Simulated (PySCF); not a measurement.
# C₂H₁₁NSSi₂: runs on many settings, part 2 of 2

PySCF 2.14.0. Atoms count from 0. The steps go on from the part before.

### Step 5. J couplings: BLYP/6-31G

The job: settings as JSON, then the geometry in Å.

```
{"job": {"kind": "j", "xc": "BLYP", "basis": "6-31G", "scf": {"aux": "def2-qzvpp-jkfit", "conv": 1e-06}}, "charge": 0, "multiplicity": 1}
C     -0.980102     0.951901    -0.805879
N     -0.876108    -0.138081     0.137329
C     -2.105540    -0.359171     0.857860
Si     0.249696    -1.419260    -0.036731
S      2.087047    -0.613380    -0.805519
Si     2.762647     0.682896     0.757686
H     -1.767690     0.770489    -1.545752
H     -1.217697     1.877413    -0.273348
H     -0.035112     1.077403    -1.329174
H     -1.957113    -1.131735     1.607865
H     -2.415632     0.563658     1.355429
H     -2.914661    -0.674358     0.188705
H     -0.046737    -2.474279    -1.005435
H      0.467763    -1.942955     1.307957
H      3.007840    -0.112061     1.956073
H      3.981404     1.250222     0.206727
H      1.752996     1.703327     1.014142
```

With the program's defaults for keys left out, this is: BLYP/6-31G indirect spin-spin coupling, non-relativistic, gas phase.

Standard output:

```text
final grid: 128104 points
cycle   1  E = -1114.4038892592  dE =  4.437e-01  |g| = 5.624e-01  |ddm| = 3.750e+00
cycle   2  E = -1114.1994559200  dE =  2.044e-01  |g| = 1.038e+00  |ddm| = 2.409e+00
cycle   3  E = -1114.4933177351  dE = -2.939e-01  |g| = 1.620e-01  |ddm| = 1.786e+00
cycle   4  E = -1114.4994375819  dE = -6.120e-03  |g| = 5.018e-02  |ddm| = 2.627e-01
cycle   5  E = -1114.5000986265  dE = -6.610e-04  |g| = 1.186e-02  |ddm| = 8.782e-02
cycle   6  E = -1114.5001485397  dE = -4.991e-05  |g| = 4.599e-03  |ddm| = 2.782e-02
cycle   7  E = -1114.5001552188  dE = -6.679e-06  |g| = 7.396e-04  |ddm| = 7.444e-03
cycle   8  E = -1114.5001554209  dE = -2.021e-07  |g| = 1.276e-04  |ddm| = 1.387e-03
converged SCF energy = -1114.5001554209

Indirect spin-spin couplings (Hz)
  i      j    bonds     total        FC       PSO       DSO        SD
  0 C    1 N    1    -11.257   -10.886     0.168    -0.117    -0.422
  0 C    2 C    2     -0.640    -0.440    -0.193    -0.007         -
  0 C    3 Si   2     -3.658    -3.897     0.202     0.012     0.025
  0 C    4 S    3      0.417     0.535    -0.125     0.007         -
  0 C    6 H    1    148.138   146.494     0.728     0.915         -
  0 C    7 H    1    152.635   151.008     0.710     0.917         -
  0 C    8 H    1    149.521   147.868     0.670     0.983         -
  0 C    9 H    3      9.874    10.239     0.141    -0.506         -
  0 C   10 H    3      2.585     2.560    -0.027     0.053         -
  0 C   11 H    3      1.564     1.581    -0.007    -0.011         -
  0 C   12 H    3     -0.931    -0.815     0.053    -0.169         -
  0 C   13 H    3      3.137     3.471     0.082    -0.416         -
  0 C   14 H    5     -0.158    -0.029     0.035    -0.164         -
  0 C   16 H    5      0.343     0.112    -0.038     0.268         -
  1 N    2 C    1    -10.330    -9.917     0.130    -0.114    -0.429
  1 N    3 Si   1     12.741    15.228    -2.721     0.064     0.171
  1 N    4 S    2      0.080     0.042     0.070    -0.002    -0.029
  1 N    5 Si   3      0.338     0.351    -0.016     0.008    -0.004
  1 N    6 H    2      0.483     0.637    -0.166     0.005     0.007
  1 N    7 H    2     -1.061    -0.838    -0.214    -0.011     0.001
  1 N    8 H    2     -0.557    -0.346    -0.155    -0.042    -0.014
  1 N    9 H    2     -1.054    -0.879    -0.153    -0.013    -0.009
  1 N   10 H    2     -0.846    -0.616    -0.224    -0.000    -0.005
  1 N   11 H    2      0.304     0.469    -0.192     0.011     0.015
  1 N   12 H    2     -2.244    -2.296    -0.054     0.098     0.008
  1 N   13 H    2     -8.202    -8.276     0.053     0.007     0.014
  1 N   16 H    4     -0.317    -0.196     0.010    -0.134     0.002
  2 C    3 Si   2     -5.110    -5.267     0.091     0.010     0.056
  2 C    4 S    3     -0.692    -0.552    -0.120    -0.020         -
  2 C    6 H    3      1.877     1.865    -0.001     0.013         -
  2 C    7 H    3      2.580     2.567    -0.005     0.018         -
  2 C    8 H    3     10.344    10.677     0.155    -0.487         -
  2 C    9 H    1    145.536   143.856     0.778     0.902         -
  2 C   10 H    1    152.412   150.856     0.682     0.874         -
  2 C   11 H    1    150.533   148.950     0.702     0.880         -
  2 C   12 H    3     -0.800    -0.678     0.035    -0.156         -
  2 C   13 H    3      1.304     1.252    -0.000     0.052         -
  3 Si   4 S    1     24.281    21.285     4.397    -0.024    -1.377
  3 Si   5 Si   2     -3.960    -3.779    -0.098     0.001    -0.084
  3 Si   6 H    3      0.456     0.353    -0.011     0.131    -0.017
  3 Si   7 H    3     -8.215    -8.292    -0.133     0.270    -0.060
  3 Si   8 H    3     -3.404    -3.393     0.058    -0.124     0.054
  3 Si   9 H    3     -4.139    -4.110     0.059    -0.125     0.037
  3 Si  10 H    3     -9.826    -9.931    -0.127     0.280    -0.048
  3 Si  11 H    3      0.438     0.376    -0.042     0.110    -0.006
  3 Si  12 H    1   -220.094  -220.618     1.519    -0.451    -0.544
  3 Si  13 H    1   -220.985  -221.350     1.303    -0.475    -0.462
  3 Si  14 H    3     -1.797    -1.871     0.072    -0.047     0.049
  3 Si  15 H    3     -9.941   -10.203    -0.001     0.263    -0.000
  3 Si  16 H    3     -2.263    -2.290     0.026    -0.032     0.033
  4 S    5 Si   1     22.816    21.594     2.939    -0.018    -1.699
  4 S    7 H    4      0.479     0.542    -0.024    -0.039         -
  4 S   10 H    4     -0.245    -0.175    -0.003    -0.067         -
  4 S   11 H    4      0.217     0.310    -0.020    -0.072         -
  4 S   12 H    2     13.051    13.193    -0.132    -0.010         -
  4 S   13 H    2      0.253     0.373    -0.083    -0.037         -
  4 S   14 H    2      1.308     1.195     0.155    -0.042         -
  4 S   15 H    2     10.116    10.026     0.114    -0.024         -
  4 S   16 H    2      1.059     0.928     0.171    -0.040         -
  5 Si   8 H    5     -0.325    -0.265     0.032    -0.139     0.048
  5 Si  11 H    5     -0.185    -0.298    -0.060     0.160     0.012
  5 Si  12 H    3     -7.491    -7.724    -0.038     0.277    -0.005
  5 Si  13 H    3     -3.680    -3.678     0.011    -0.063     0.049
  5 Si  14 H    1   -210.306  -210.619     1.067    -0.303    -0.452
  5 Si  15 H    1   -213.139  -213.480     1.094    -0.291    -0.462
  5 Si  16 H    1   -212.639  -212.891     1.033    -0.322    -0.460
  6 H    7 H    2    -13.320   -12.296     0.994    -2.017         -
  6 H    8 H    2    -15.861   -14.940     0.929    -1.851         -
  6 H    9 H    4     -1.357    -0.303     0.624    -1.678         -
  6 H   10 H    4      1.532     1.796     0.158    -0.422         -
  6 H   11 H    4      1.587     0.864    -0.595     1.318         -
  6 H   12 H    4      1.290     1.358    -0.010    -0.058         -
  6 H   13 H    4     -0.774     0.458     0.428    -1.661         -
  6 H   14 H    6     -0.721     0.012     0.294    -1.027         -
  6 H   15 H    6     -0.634    -0.009     0.226    -0.850         -
  7 H    8 H    2    -16.987   -16.007     0.900    -1.881         -
  7 H    9 H    4     -0.878     0.075     0.583    -1.536         -
  7 H   10 H    4      1.535     0.605    -0.695     1.625         -
  7 H   11 H    4      0.935     1.353     0.275    -0.693         -
  7 H   12 H    4      0.497     1.568     0.492    -1.563         -
  7 H   13 H    4     -1.232    -0.375     0.366    -1.223         -
  7 H   14 H    6     -0.367     0.072     0.083    -0.522         -
  7 H   15 H    6     -0.446    -0.016     0.059    -0.489         -
  7 H   16 H    6      1.165     0.154    -0.334     1.346         -
  8 H    9 H    4      1.523     2.653     0.748    -1.877         -
  8 H   10 H    4     -0.589     0.329     0.600    -1.518         -
  8 H   11 H    4     -1.244    -0.307     0.591    -1.529         -
  8 H   12 H    4     -0.279     0.073     0.004    -0.356         -
  8 H   13 H    4     -0.490     0.769     0.223    -1.482         -
  8 H   14 H    6     -0.682     0.020     0.030    -0.732         -
  8 H   15 H    6     -0.166     0.004    -0.125    -0.045         -
  8 H   16 H    6      1.445     0.236    -0.433     1.642         -
  9 H   10 H    2    -17.216   -15.988     0.936    -2.164         -
  9 H   11 H    2    -15.433   -14.307     0.974    -2.100         -
  9 H   12 H    4     -0.156     0.194     0.002    -0.352         -
  9 H   13 H    4      1.167    -0.137    -0.570     1.874         -
  9 H   15 H    6     -0.686     0.016     0.149    -0.851         -
 10 H   11 H    2    -13.116   -12.010     0.995    -2.101         -
 10 H   12 H    4     -0.232     0.814     0.490    -1.536         -
 10 H   13 H    4      0.329     0.745     0.296    -0.712         -
 10 H   14 H    6     -0.158     0.007     0.063    -0.227         -
 10 H   15 H    6     -0.372     0.198     0.130    -0.700         -
 10 H   16 H    6      0.551     0.162    -0.089     0.479         -
 11 H   12 H    4      0.765     0.748    -0.051     0.068         -
 11 H   13 H    4     -0.423     0.172     0.317    -0.912         -
 11 H   14 H    6     -0.488     0.001     0.251    -0.740         -
 11 H   15 H    6     -0.653     0.039     0.233    -0.926         -
 11 H   16 H    6     -0.265     0.037     0.315    -0.617         -
 12 H   13 H    2     20.287    21.959     0.086    -1.758         -
 12 H   14 H    4     -1.297    -0.414     0.113    -0.996         -
 12 H   15 H    4      1.644     2.761     0.165    -1.282         -
 12 H   16 H    4     -1.710    -0.603     0.182    -1.290         -
 13 H   14 H    4      1.425     0.375    -0.258     1.308         -
 13 H   15 H    4     -1.347    -0.324     0.108    -1.131         -
 14 H   15 H    2      2.704     4.611     0.196    -2.103         -
 14 H   16 H    2      8.049     9.724     0.137    -1.812         -
 15 H   16 H    2      3.119     4.957     0.158    -1.995         -
```

Wall time 15 s (1 thread of Arm Neoverse V1, shared host); peak memory 0.47 GiB.

The basis is not made for couplings: without tight functions at the nuclei these values are rough.

Beyond four bonds or across contacts, the largest of 1 Hz or more: H8–H16 1.4 Hz, H7–H16 1.2 Hz.

Couplings of 1 Hz or more over one to four bonds, nine at most for each number, with means over like pairs (isotopes 13C, 1H, 15N, 33S, 29Si):

```csv
pair,bonds,J (Hz),Fermi contact (Hz)
Si3–H12,1,-220.5,-221.0
Si5–H14,1,-212.0,-212.3
C0–H6,1,149.8,148.2
Si3–S4,1,24.3,21.3
S4–Si5,1,22.8,21.6
N1–Si3,1,12.7,15.2
C0–N1,1,-10.8,-10.4
H12–H13,2,20.3,22.0
H6–H7,2,-15.3,-14.3
S4–H12,2,6.7,6.8
N1–H12,2,-5.2,-5.3
H14–H15,2,4.6,6.4
C0–Si3,2,-4.4,-4.6
S4–H14,2,4.2,4.0
Si3–Si5,2,-4.0,-3.8
Si5–H12,3,-5.6,-5.7
C0–H9,3,4.8,4.9
Si3–H14,3,-4.7,-4.8
Si3–H6,3,-4.1,-4.2
```

Means hide unlike values in this fixed geometry: S4–H12 from 0.3 to 13.1 Hz; N1–H12 from -8.2 to -2.2 Hz; H14–H15 from 2.7 to 8.0 Hz. They hold only if the pairs exchange fast.

The spin-dipole term was solved for some atoms only; pairs without it lack that part.

The response was solved for the nuclei of C, H, N, Si alone, so couplings that need other nuclei can be missing.

Quadrupole couplings from the field gradients of the same density:

```csv
atom,isotope,eQq/h (MHz),η
S4,33S,25.5,0.65
N1,14N,-5.256,0.23
```

Joined with the shifts from before (mPW1PW91/pcSseg-0, unscaled), the couplings predict the line list below for 600 MHz.

¹H NMR δ 5.37 (s, 2H), 4.39 (s, 3H), 2.49 (s, 6H).

### Step 6. NMR shieldings: PBE0/pcSseg-1

The job, as its differences from that of step 5:

```diff
@@ -1,2 +1,2 @@
-{"job": {"kind": "j", "xc": "BLYP", "basis": "6-31G", "scf": {"aux": "def2-qzvpp-jkfit", "conv": 1e-06}}, "charge": 0, "multiplicity": 1}
+{"job": {"kind": "nmr", "xc": "PBE0", "basis": "pcSseg-1", "pop": false, "scf": {"level_shift": 2.0, "max_cycle": 50}, "gauge": [0, 0, 0]}, "charge": 0, "multiplicity": 1}
 C     -0.980102     0.951901    -0.805879
```


Standard output:

```text
final grid: 128104 points
cycle   1  E = -1113.8955481115  dE =  6.323e-01  |g| = 9.740e-01  |ddm| = 3.466e+00
cycle   2  E = -1114.1065376478  dE = -2.110e-01  |g| = 4.598e-01  |ddm| = 4.754e-01
cycle   3  E = -1114.1565326025  dE = -4.999e-02  |g| = 3.061e-01  |ddm| = 2.293e-01
cycle   4  E = -1114.1792180227  dE = -2.269e-02  |g| = 2.116e-01  |ddm| = 1.639e-01
cycle   5  E = -1114.1906317772  dE = -1.141e-02  |g| = 1.516e-01  |ddm| = 1.266e-01
cycle   6  E = -1114.1965238554  dE = -5.892e-03  |g| = 1.128e-01  |ddm| = 1.016e-01
cycle   7  E = -1114.1997907722  dE = -3.267e-03  |g| = 8.554e-02  |ddm| = 8.022e-02
cycle   8  E = -1114.2016955952  dE = -1.905e-03  |g| = 6.559e-02  |ddm| = 6.552e-02
cycle   9  E = -1114.2028351031  dE = -1.140e-03  |g| = 5.077e-02  |ddm| = 5.404e-02
cycle  10  E = -1114.2035184199  dE = -6.833e-04  |g| = 4.042e-02  |ddm| = 4.419e-02
[... 30 cycles left out ...]
cycle  41  E = -1114.2048217463  dE = -2.906e-08  |g| = 2.911e-04  |ddm| = 3.280e-04
cycle  42  E = -1114.2048217684  dE = -2.215e-08  |g| = 2.544e-04  |ddm| = 2.855e-04
cycle  43  E = -1114.2048217854  dE = -1.693e-08  |g| = 2.223e-04  |ddm| = 2.489e-04
cycle  44  E = -1114.2048217983  dE = -1.294e-08  |g| = 1.943e-04  |ddm| = 2.168e-04
cycle  45  E = -1114.2048218082  dE = -9.940e-09  |g| = 1.692e-04  |ddm| = 1.895e-04
cycle  46  E = -1114.2048218159  dE = -7.622e-09  |g| = 1.482e-04  |ddm| = 1.659e-04
cycle  47  E = -1114.2048218217  dE = -5.845e-09  |g| = 1.300e-04  |ddm| = 1.447e-04
cycle  48  E = -1114.2048218262  dE = -4.500e-09  |g| = 1.138e-04  |ddm| = 1.265e-04
cycle  49  E = -1114.2048218297  dE = -3.472e-09  |g| = 9.927e-05  |ddm| = 1.108e-04
cycle  50  E = -1114.2048218323  dE = -2.658e-09  |g| = 8.688e-05  |ddm| = 9.685e-05
SCF not converged, last energy = -1114.2048218323
```

Wall time 43 s (1 thread of Arm Neoverse V1, shared host); peak memory 0.73 GiB.

**What went wrong.** The energy still falls at cycle 50 (gradient 8.7e-05): so large a level shift slows each step until the cap is reached. Cure: lower it to 0.1 to 0.3, or drop it. Numbers printed on the way are no properties of the molecule.

### Step 7. Results

The summary covers parts 1 to 2.

| quantity | value |
| --- | --- |
| ¹³C shifts against TMS (mPW1PW91/pcSseg-0, means over atoms taken as alike) | 41.1 ppm |
| ¹H shifts against TMS (mPW1PW91/pcSseg-0, means over atoms taken as alike) | 5.37, 4.39, 2.49 ppm |
| ¹⁵N shifts against NH3 (mPW1PW91/pcSseg-0) | -3.0 ppm |
| ²⁹Si shifts against TMS (mPW1PW91/pcSseg-0) | -36.0, -89.9 ppm |
| shieldings of S (mPW1PW91/pcSseg-0) | S4 904.5 ppm |
| lowest singlet (PBE0/pcSseg-0) | 5.41 eV (229 nm), f = 0.023 |
| brightest single state of those computed | state 20, 8.97 eV, f = 0.196 |
| lowest triplet | 5.23 eV |
| largest coupling of the table (BLYP/6-31G) | ¹J(Si,H) Si3–H12, -220.5 Hz (mean over like pairs) |
| property runs in this session | 5, of which 1 failed and 1 gave unsound results |

In words: Single values in the summary come from the first sound run of each kind (mPW1PW91/pcSseg-0; PBE0/pcSseg-0; BLYP/6-31G), which need not be the best level. The lowest singlet, at 5.41 eV, is HOMO→LUMO 0.95 and is weak; of the 25 states computed, the strongest absorption comes from state 20 at 8.97 eV. The lowest triplet lies 0.18 eV below the lowest singlet (triplets in Tamm-Dancoff, singlets in full TDDFT). At PBE0/pcSseg-0, states above −ε(HOMO) (6.44 eV) lie where TDDFT describes them poorly and they hang on the basis; the brightest is among them. The basis of PBE0/pcSseg-0 has no diffuse functions, so Rydberg states are missing and the high states are unreliable. In the run at BLYP/6-31G, the largest coupling of the table is Si3–H12 (mean over like pairs), -220.5 Hz, of which the Fermi-contact term gives -221.0 Hz. Couplings across rotatable bonds belong to this one conformer; where others are populated, the observed values are averages. Couplings from bases without tight functions are rough. The geometry optimisation behind these runs did not converge, so the values belong to an unrelaxed structure.
